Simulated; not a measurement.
Debugging an atomisation energy of H4OS2Si, SMILES O[SiH2]SS (the DFT code, driven from Python).

`tae_h4os2si.py`
```python
# -*- coding: utf-8 -*-
from collections import Counter

import dft as az

BASIS_SET = "cc-pVDZ"
XC = "b3lyp"


def single_point(molecule, charge=0, unpaired=0):
    calc = (
        molecule.calculation()
        .basis(gaussian=BASIS_SET)
        .functional(XC)
    )
    if charge:
        calc = calc.charge(charge)
    if unpaired:
        calc = calc.spin("collinear", total=unpaired)
    report = calc.run(threads=1, pin="off").report
    if report["published_state_doubts"]:
        print("  doubts:", report["published_state_doubts"])
    return report["etot"]

geometry_ang = [
    ("O", (0.2255, 1.2367, -1.162)),
    ("Si", (0.9551, 0.3289, -0.0644)),
    ("S", (-0.0021, -1.5994, -0.1476)),
    ("S", (-1.8298, -1.0566, 0.3023)),
    ("H", (-0.6653, 0.9104, -1.502)),
    ("H", (0.7864, 0.9281, 1.2873)),
    ("H", (2.4196, 0.2239, -0.4098)),
    ("H", (-1.7973, -1.0291, 1.6403)),
]
h4os2si = az.Crystal.molecule()
for symbol, xyz in geometry_ang:
    h4os2si = h4os2si.atom(symbol, xyz)

unpaired = {"O": 2, "Si": 2, "S": 2, "H": 1}
counts = Counter(site.symbol for site in h4os2si.cartesian_sites)
atom_energy = {s: single_point(az.Crystal.molecule().atom(s, (0, 0, 0)), 0, unpaired[s]) for s in counts}
whole = single_point(h4os2si, 0, 0)
for s, e in atom_energy.items():
    print(f"{s:2s} x{counts[s]}  {e:14.5f} eV")
print(f"H4OS2Si: {whole:.5f} eV")
split = sum(counts[s] * e for s, e in atom_energy.items()) - whole
print(f"atomisation energy (no zero-point term): {split:.3f} eV, {split / sum(counts.values()):.3f} eV an atom")
```

Output of `python tae_h4os2si.py`:
```text
Traceback (most recent call last):
  File "tae_h4os2si.py", line 41, in <module>
    atom_energy = {s: single_point(az.Crystal.molecule().atom(s, (0, 0, 0)), 0, unpaired[s]) for s in counts}
                      ~~~~~~~~~~~~^^^^^^^^^^^^^^^^^^^^^^^^^^^^^^^^^^^^^^^^^^^^^^^^^^^^^^^^^^
  File "tae_h4os2si.py", line 23, in single_point
    return report["etot"]
           ~~~~~~^^^^^^^^
KeyError: 'etot'
```

What is wrong, and how is it mended?

The fault: the report has no such key (the free energy stands under free_energy_ev). The change:

```diff
--- before
+++ after
@@ -22,3 +22,3 @@
         print("  doubts:", report["published_state_doubts"])
-    return report["etot"]
+    return report["free_energy_ev"]
```

With that change:

```console
$ python tae_h4os2si.py
O  x1     -2042.71786 eV
Si x1     -7874.66638 eV
S  x2    -10833.53535 eV
H  x4       -13.63992 eV
H4OS2Si: -31663.19713 eV
atomisation energy (no zero-point term): 24.182 eV, 3.023 eV an atom
```

Caveats:
- Total energies depend on the basis set; only differences at equal settings carry meaning.
- The geometry is a force-field or estimated start, not a minimum of this method, and the basis set is short of its limit. All parts are taken at fixed geometry, without zero-point energy.
- b3lyp holds the VWN-RPA fit, as in Gaussian; the form of ORCA and Turbomole is b3lyp5.
- For Al to Cl the sets with a tight d function, cc-pV(X+d)Z, are usual.
- Wall time of the script: 4.7 s on 1 thread of Arm Neoverse V1, on a shared host, peak memory 0.21 GiB.

(A comment or docstring line of the script was reworded after the run, the code is as it ran; lines on the test bed's own set-up are left out of the output.)
